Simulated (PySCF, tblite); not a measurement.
# C5H9BS2Si: geometry, infrared bands and NMR shifts

Aim: predict the infrared bands and NMR shifts of C5H9BS2Si (`C=CCC1=CSB([SiH3])S1`).

Computed with tblite 0.8.0 and PySCF 2.14.0, with density-fitted response routines of our own, on a single molecule in the gas phase. Atoms are numbered from 0 throughout.

## Step 1: The molecule as given

18 atoms, charge 0, multiplicity 1; geometry from: force field or distance geometry start.

Bonds of the start (Å): C0–C1 1.35, C1–C2 1.48, C2–C3 1.53, C3–C4 1.29, C4–S5 1.78, S5–B6 1.88, B6–Si7 1.94, B6–S8 1.89, S8–C3 1.78, C0–H9 1.09, C0–H10 1.10, C1–H11 1.09, C2–H12 1.09, C2–H13 1.09, C4–H14 1.12, Si7–H15 1.46, Si7–H16 1.47, Si7–H17 1.46.

## Step 2: Optimising the geometry with GFN2-xTB

The job: settings as JSON, then the geometry in Å.

```
{"job": {"kind": "relax", "xc": "GFN2-xTB", "basis": "xTB"}, "charge": 0, "multiplicity": 1}
C      3.025200    -1.349700    -0.079700
C      2.396700    -0.216100     0.312900
C      1.969800     0.710300    -0.764900
C      0.453900     0.800300    -0.571300
C     -0.155600     1.902700    -0.304900
S     -1.918400     1.833000    -0.100300
B     -2.271500     0.106200    -0.758600
Si    -3.869700    -0.885700    -0.298400
S     -0.546300    -0.669100    -0.658700
H      3.167800    -1.542800    -1.147000
H      3.369500    -2.089400     0.655500
H      2.234400    -0.011500     1.373100
H      2.179800     0.229800    -1.725400
H      2.469800     1.657600    -0.581100
H      0.383100     2.886100    -0.229100
H     -3.518900    -2.112500     0.415800
H     -4.724700    -1.161500    -1.456600
H     -4.653500    -0.081400     0.642300
```

The run is started by

```bash
> OMP_NUM_THREADS=1 python probes_run.py task.json out
```

This one command runs all jobs of the session in turn.

What it wrote:

```text
step      E/eV     max force
  0    -672.13913    3.496
  1    -672.43276    2.579
  2    -672.65015    1.504
  3    -672.80254    1.515
  4    -672.88238    1.035
  5    -672.96136    0.708
  6    -672.99181    0.391
  7    -673.00496    0.312
  8    -673.02114    0.278
  9    -673.02907    0.229
 10    -673.03725    0.207
 11    -673.04452    0.216
 12    -673.05194    0.230
 13    -673.05720    0.144
 14    -673.06044    0.113
 15    -673.06269    0.106
 16    -673.06478    0.148
 17    -673.06684    0.131
 18    -673.06863    0.106
 19    -673.06985    0.084
 20    -673.07072    0.083
 21    -673.07157    0.094
 22    -673.07249    0.095
 23    -673.07338    0.076
 24    -673.07413    0.065
 25    -673.07482    0.062
 26    -673.07554    0.078
 27    -673.07631    0.066
 28    -673.07711    0.076
 29    -673.07794    0.066
 30    -673.07885    0.080
 31    -673.07990    0.079
 32    -673.08102    0.083
 33    -673.08199    0.072
 34    -673.08263    0.058
 35    -673.08301    0.050
 36    -673.08327    0.041
 37    -673.08349    0.031
 38    -673.08369    0.032
 39    -673.08393    0.038
 40    -673.08424    0.038
 41    -673.08459    0.044
 42    -673.08491    0.040
 43    -673.08516    0.041
 44    -673.08535    0.034
 45    -673.08553    0.035
 46    -673.08570    0.032
 47    -673.08586    0.034
 48    -673.08600    0.036
 49    -673.08613    0.031
 50    -673.08628    0.040
 51    -673.08647    0.039
 52    -673.08668    0.041
 53    -673.08694    0.049
 54    -673.08719    0.042
 55    -673.08742    0.044
 56    -673.08761    0.045
 57    -673.08783    0.045
 58    -673.08809    0.043
 59    -673.08836    0.040
 60    -673.08857    0.043
 61    -673.08874    0.034
 62    -673.08891    0.034
 63    -673.08913    0.038
 64    -673.08938    0.037
 65    -673.08960    0.034
 66    -673.08978    0.030
 67    -673.08992    0.023
 68    -673.09004    0.023
 69    -673.09013    0.022
 70    -673.09021    0.022
 71    -673.09031    0.023
 72    -673.09045    0.029
 73    -673.09061    0.028
 74    -673.09075    0.035
 75    -673.09087    0.034
 76    -673.09099    0.030
 77    -673.09114    0.029
 78    -673.09130    0.030
 79    -673.09149    0.038
 80    -673.09169    0.031
 81    -673.09193    0.040
 82    -673.09222    0.057
 83    -673.09251    0.039
 84    -673.09276    0.031
 85    -673.09297    0.030
 86    -673.09324    0.036
 87    -673.09353    0.037
 88    -673.09385    0.038
 89    -673.09414    0.033
 90    -673.09434    0.024
 91    -673.09448    0.025
 92    -673.09459    0.021
 93    -673.09468    0.019
 94    -673.09478    0.021
 95    -673.09487    0.022
 96    -673.09496    0.018
 97    -673.09505    0.020
 98    -673.09514    0.021
 99    -673.09524    0.029
100    -673.09538    0.033
101    -673.09554    0.037
102    -673.09573    0.038
103    -673.09589    0.035
104    -673.09604    0.029
105    -673.09620    0.035
106    -673.09637    0.030
107    -673.09653    0.023
108    -673.09666    0.025
109    -673.09679    0.036
110    -673.09697    0.035
111    -673.09718    0.041
112    -673.09736    0.029
113    -673.09747    0.034
114    -673.09757    0.019
115    -673.09767    0.024
116    -673.09773    0.017
117    -673.09776    0.009
```

Hardware: 1 thread of Arm Neoverse V1, shared host.

Relaxation path: (not every step is listed)

```csv
step,energy from step 0 (eV),largest force (eV/Å)
0,0.0000,3.4961
1,-0.2936,2.5794
2,-0.5110,1.5043
3,-0.6634,1.5147
4,-0.7432,1.0346
5,-0.8222,0.7082
6,-0.8527,0.3905
7,-0.8658,0.3119
8,-0.8820,0.2782
18,-0.9295,0.1060
28,-0.9380,0.0765
38,-0.9446,0.0322
48,-0.9469,0.0358
58,-0.9490,0.0434
68,-0.9509,0.0227
78,-0.9522,0.0296
88,-0.9547,0.0379
98,-0.9560,0.0215
108,-0.9575,0.0247
112,-0.9582,0.0293
113,-0.9583,0.0340
114,-0.9584,0.0193
115,-0.9585,0.0244
116,-0.9586,0.0175
117,-0.9586,0.0095
```

Close pairs (by a distance rule), those that changed most:

```csv
bond,before (Å),after (Å),change (Å)
B6–S8,1.894,1.789,-0.105
S5–B6,1.881,1.790,-0.091
C3–C4,1.288,1.338,+0.050
C4–H14,1.124,1.075,-0.049
C0–C1,1.354,1.319,-0.036
C4–S5,1.776,1.743,-0.033
C2–C3,1.531,1.499,-0.032
B6–Si7,1.936,1.966,+0.030
```

The next job starts from the end point, and lists it.

## Step 3: Harmonic vibrations with GFN2-xTB

The job: settings as JSON, then the geometry in Å.

```
{"job": {"kind": "ir", "xc": "GFN2-xTB", "basis": "xTB"}, "charge": 0, "multiplicity": 1}
C      3.079178    -1.335599     0.056437
C      2.558425    -0.130361     0.180196
C      1.877041     0.613913    -0.932529
C      0.417308     0.750394    -0.621850
C     -0.168639     1.825694    -0.083637
S     -1.876886     1.771874     0.258872
B     -2.131994     0.096599    -0.318095
Si    -3.873329    -0.816235    -0.316453
S     -0.617306    -0.639903    -0.920717
H      3.064698    -1.866206    -0.881293
H      3.544193    -1.841656     0.885035
H      2.569889     0.383954     1.132290
H      1.998446     0.070789    -1.871106
H      2.314332     1.610694    -1.033721
H      0.340749     2.742340     0.154123
H     -3.795931    -2.176802     0.230505
H     -4.428617    -0.952268    -1.670005
H     -4.880316    -0.100903     0.475531
```

What it wrote:

```text
mode    cm-1     km/mol
  1     -26.1      0.04
  2      28.8      0.03
  3      45.1      0.01
  4      75.4      0.04
  5     117.7      0.03
  6     148.8      0.21
  7     264.0      1.87
  8     268.4      3.37
  9     297.7      8.96
 10     315.1     10.89
 11     402.0      1.38
 12     454.5      0.71
 13     486.3      0.69
 14     489.0     51.23
 15     510.1      1.17
 16     520.6     25.47
 17     634.6      1.71
 18     696.2      0.55
 19     756.7      8.17
 20     798.2     66.68
 21     806.7    120.37
 22     810.6    282.70
 23     813.9    396.05
 24     836.9     25.35
 25     899.3     12.47
 26     909.0      3.68
 27     939.0      0.39
 28     964.2     10.54
 29    1021.6     16.86
 30    1067.3      1.48
 31    1106.4     10.96
 32    1159.7      7.35
 33    1209.6      4.81
 34    1261.8      0.43
 35    1296.4      7.47
 36    1409.7      1.76
 37    1450.3      3.72
 38    1593.2      3.10
 39    1716.8     12.13
 40    2219.0    326.18
 41    2228.0    288.47
 42    2238.9    301.31
 43    2960.7     23.83
 44    2989.4     11.19
 45    3059.2     27.84
 46    3102.7     13.89
 47    3120.9      4.91
 48    3129.8     43.40
```

Hardware: 1 thread of Arm Neoverse V1, shared host.

Which atoms move in the most intense modes:

```csv
cm⁻¹,km/mol,atoms
489,51.2,"H17 46 %, H15 25 %, Si7 13 %"
798,66.7,"H16 29 %, B6 21 %, H15 20 %, C4 12 %"
807,120.4,"H17 52 %, H15 30 %, H16 15 %"
811,282.7,"H17 31 %, H16 20 %, H15 13 %, C4 13 %"
814,396.1,"H15 33 %, H16 30 %"
2219,326.2,H16 95 %
2228,288.5,H15 95 %
2239,301.3,H17 97 %
```

## Step 4: Nuclear shieldings: PBE0/pcSseg-1

Settings changed since step 3:

```diff
@@ -1,2 +1,2 @@
-{"job": {"kind": "ir", "xc": "GFN2-xTB", "basis": "xTB"}, "charge": 0, "multiplicity": 1}
+{"job": {"kind": "nmr", "xc": "PBE0", "basis": "pcSseg-1"}, "charge": 0, "multiplicity": 1}
 C      3.079178    -1.335599     0.056437
```

Method: GIAO PBE0/pcSseg-1 NMR shielding, non-relativistic, gas phase.

What it wrote:

```text
coarse grid: 16968 points
cycle   1  E = -1305.8630302001  dE =  1.245e+00  |g| = 3.252e-01  |ddm| = 4.157e+00
cycle   2  E = -1305.8694747882  dE = -6.445e-03  |g| = 2.974e-01  |ddm| = 6.234e-01
cycle   3  E = -1305.8925672416  dE = -2.309e-02  |g| = 5.244e-02  |ddm| = 3.039e-01
cycle   4  E = -1305.8929792622  dE = -4.120e-04  |g| = 3.587e-02  |ddm| = 8.074e-02
cycle   5  E = -1305.8933264827  dE = -3.472e-04  |g| = 7.650e-03  |ddm| = 4.418e-02
cycle   6  E = -1305.8933414546  dE = -1.497e-05  |g| = 2.654e-03  |ddm| = 1.248e-02
cycle   7  E = -1305.8933430709  dE = -1.616e-06  |g| = 8.747e-04  |ddm| = 3.746e-03
final grid: 151016 points
cycle   8  E = -1305.9500074124  dE = -3.188e-05  |g| = 9.975e-03  |ddm| = 3.631e-02
cycle   9  E = -1305.9499892311  dE =  1.818e-05  |g| = 1.290e-02  |ddm| = 2.363e-02
cycle  10  E = -1305.9500324243  dE = -4.319e-05  |g| = 1.631e-03  |ddm| = 1.516e-02
cycle  11  E = -1305.9500331275  dE = -7.032e-07  |g| = 3.036e-04  |ddm| = 2.093e-03
cycle  12  E = -1305.9500331468  dE = -1.935e-08  |g| = 1.541e-04  |ddm| = 4.183e-04
cycle  13  E = -1305.9500331535  dE = -6.704e-09  |g| = 2.659e-05  |ddm| = 1.904e-04
cycle  14  E = -1305.9500331537  dE = -1.262e-10  |g| = 1.691e-05  |ddm| = 4.598e-05
converged SCF energy = -1305.9500331537

GIAO shielding tensors (ppm)
atom      isotropic    diamagn.    paramagn.     s11        s22        s33       span
  0 C       63.268     253.109    -189.841    -46.589     78.543    157.850    204.439
  1 C       40.558     257.451    -216.893    -83.296     54.153    150.816    234.113
  2 C      143.530     246.525    -102.995    124.845    148.384    157.361     32.516
  3 C       25.682     268.401    -242.720    -59.414     28.646    107.813    167.227
  4 C       53.089     259.772    -206.683    -28.436     63.111    124.594    153.030
  5 S      248.937    1059.747    -810.809     84.927    297.870    364.015    279.088
  6 B       42.996     197.455    -154.459     -2.200      8.451    122.737    124.936
  7 Si     466.482     878.314    -411.832    452.799    461.993    484.656     31.857
  8 S      240.844    1061.259    -820.414     71.116    275.197    376.219    305.103
  9 H       26.115      30.982      -4.866     21.924     25.950     30.472      8.548
 10 H       26.357      28.948      -2.591     23.245     25.468     30.357      7.111
 11 H       25.716      32.369      -6.653     22.033     25.731     29.384      7.351
 12 H       28.265      31.913      -3.648     24.697     27.516     32.582      7.885
 13 H       27.956      30.763      -2.807     23.494     27.682     32.691      9.196
 14 H       24.762      34.276      -9.513     20.743     26.492     27.052      6.309
 15 H       27.847      26.981       0.865     23.862     26.451     33.227      9.365
 16 H       27.785      26.784       1.001     24.246     25.697     33.412      9.166
 17 H       27.974      27.023       0.952     23.885     26.666     33.373      9.487
```

Run time: 62 s. Hardware: 1 thread of Arm Neoverse V1, shared host; peak memory 1.1 GiB.

The references, computed at this level on geometries of the same kind, shield at (ppm): 1H TMS 31.72, 13C TMS 186.9, 29Si TMS 349.2, 11B BF3·OEt2 100.1, 33S CS2 504. Their shielding less the atom's gives the shift. The references are single molecules in the gas phase. Atoms listed in one row are averaged.

```csv
atoms,environment,σ (ppm),δ (ppm),δ scaled to CDCl3
C3,fully substituted alkene carbon,25.7,161.2,151.0
C1,alkene CH,40.6,146.4,140.9
C4,alkene CH,53.1,133.8,124.3
C0,terminal =CH2 carbon,63.3,123.7,118.8
C2,allylic sp3 CH2,143.5,43.4,40.4
H14,hydrogen on an alkene CH,24.76,6.95,6.66
H11,hydrogen on an alkene CH,25.72,6.00,5.76
H9,hydrogen on a terminal =CH2 carbon,26.12,5.60,5.39
H10,hydrogen on a terminal =CH2 carbon,26.36,5.36,5.16
"H15, H16, H17",hydrogen on a silicon bonded to B,27.87,3.85,–
"H12, H13",hydrogen on an allylic sp3 CH2,28.11,3.61,3.51
S8,"sulfur bonded to C, B, in a 5-membered ring",241,263,–
S5,"sulfur bonded to C, B, in a 5-membered ring",249,255,–
B6,"boron bonded to 2 S, Si, in a 5-membered ring",43.0,57.1,–
Si7,"silicon bonded to B, 3 H",466.5,-117.3,–
```

The scaled column applies a straight-line fit of computed shieldings to shifts measured in CDCl3, with any fitted terms for Cl, Br or S neighbours (root-mean-square error 0.16 ppm for H, 1.9 ppm for C).

The run also stored atomic charges by several schemes (e):

```csv
atoms,Mulliken,IAO,Hirshfeld,ESP fit
C0,-0.13,-0.32,-0.10,-0.58
C1,-0.22,-0.13,-0.04,0.08
C2,-0.08,-0.26,-0.07,-0.29
C3,-0.41,-0.11,-0.01,0.01
C4,-0.12,-0.31,-0.08,-0.20
S5,-0.02,0.24,0.03,-0.08
B6,-0.05,-0.42,-0.04,0.02
Si7,0.45,0.45,0.21,0.30
S8,0.05,0.23,0.04,-0.05
```

Mayer bond orders: C0–C1 1.98, C1–C2 1.02, C2–C3 1.02, C3–C4 1.69, C4–S5 1.13, S5–B6 1.19, B6–Si7 0.88, B6–S8 1.17, S8–C3 1.16.

Ring of atoms C3, C4, S5, B6, S8: NICS(0) -9.4, NICS(1) -8.6, NICS(1)zz -17.1 ppm (means of both faces).

The fields below are evaluated on a grid from the run's orbitals.

Frontier orbitals at PBE0/pcSseg-1, with the share of their density that lies nearest to each atom:

```csv
orbital,energy (eV),lies on
HOMO,-7.09,"C3, C4 about 21 % each; S5 19 %; B6 16 %"
LUMO,-1.29,"B6 47 %; S5, S8 about 15 % each; Si7 6 %"
```

ELF in a plane through or near 8 of the atoms.

Values, 10 rows by 14 columns:
```
0.00 0.00 0.00 0.00 0.00 0.00 0.00 0.00 0.00 0.00 0.00 0.00 0.00 0.00
0.00 0.00 0.00 0.00 0.00 0.00 0.08 0.01 0.02 0.04 0.00 0.00 0.00 0.00
0.00 0.00 0.00 0.00 0.00 0.01 0.99 0.76 0.46 0.82 0.16 0.00 0.00 0.00
0.00 0.00 0.00 0.00 0.07 0.06 0.55 0.36 0.21 0.74 0.14 0.00 0.00 0.00
0.00 0.00 0.00 0.12 0.28 0.34 0.64 0.58 0.60 0.63 0.21 0.93 0.66 0.00
0.00 0.00 0.01 0.69 0.33 0.59 0.19 0.62 0.79 0.71 0.13 0.96 0.72 0.00
0.00 0.00 0.02 0.50 0.67 0.74 0.05 0.88 0.51 0.24 0.58 0.42 0.03 0.00
0.00 0.00 0.00 0.19 0.36 0.20 0.00 0.23 0.03 0.16 1.00 0.94 0.00 0.00
0.00 0.00 0.00 0.00 0.01 0.00 0.00 0.00 0.00 0.01 0.35 0.08 0.00 0.00
0.00 0.00 0.00 0.00 0.00 0.00 0.00 0.00 0.00 0.00 0.00 0.00 0.00 0.00
```
The map spans 14.9 Å across and 10.7 Å up, centred on the molecule. Atoms in the plane (x, y in Å): C0 (-3.0, -1.4), C1 (-2.6, -0.2), C4 (0.1, 1.8), S5 (1.8, 1.8), B6 (2.1, 0.2), Si7 (3.9, -0.7), H14 (-0.4, 2.7), H15 (3.9, -2.1).

On the surface of density 0.002 e/bohr³ the electrostatic potential runs from -0.51 V near C0 to 1.27 V near H14.

## Step 5: What came out

| quantity | value |
| --- | --- |
| strongest single infrared mode (GFN2-xTB) | 814 cm⁻¹, 396 km/mol |
| zero-point energy (GFN2-xTB) | 76.7 kcal/mol |
| 13C shifts against TMS (PBE0/pcSseg-1) | 161.2, 146.4, 133.8, 123.7, 43.4 ppm |
| 1H shifts against TMS (PBE0/pcSseg-1, means over atoms taken as alike) | 6.95, 6.00, 5.60, 5.36, 3.85, 3.61 ppm |
| 33S shifts against CS2 (PBE0/pcSseg-1) | 263, 255 ppm |
| 11B shifts against BF3·OEt2 (PBE0/pcSseg-1) | 57.1 ppm |
| 29Si shifts against TMS (PBE0/pcSseg-1) | -117.3 ppm |
| surface potential, least and greatest | -0.51 V and 1.27 V |

Relaxing lowered the energy by 0.959 eV in 117 steps; the close pair that moved most is B6–S8, from 1.894 to 1.789 Å. The lowest mode is imaginary (26i cm⁻¹), so the xTB geometry is not a minimum. GFN2-xTB is a fitted tight-binding method: band positions and strengths are rough. Its intensities can rank the bands wrongly. At PBE0/pcSseg-1: The widest tensor belongs to S8: span 305 ppm, with a paramagnetic part of -820 ppm. NICS(1)zz of -17 ppm above the planar ring from C3 marks a diatropic (aromatic) ring current. At PBE0/pcSseg-1, counted by nearest atom on the grid, the HOMO lies on C3, C4 about 21 % each; S5 19 %, the LUMO on B6 47 %; S5, S8 about 15 % each.
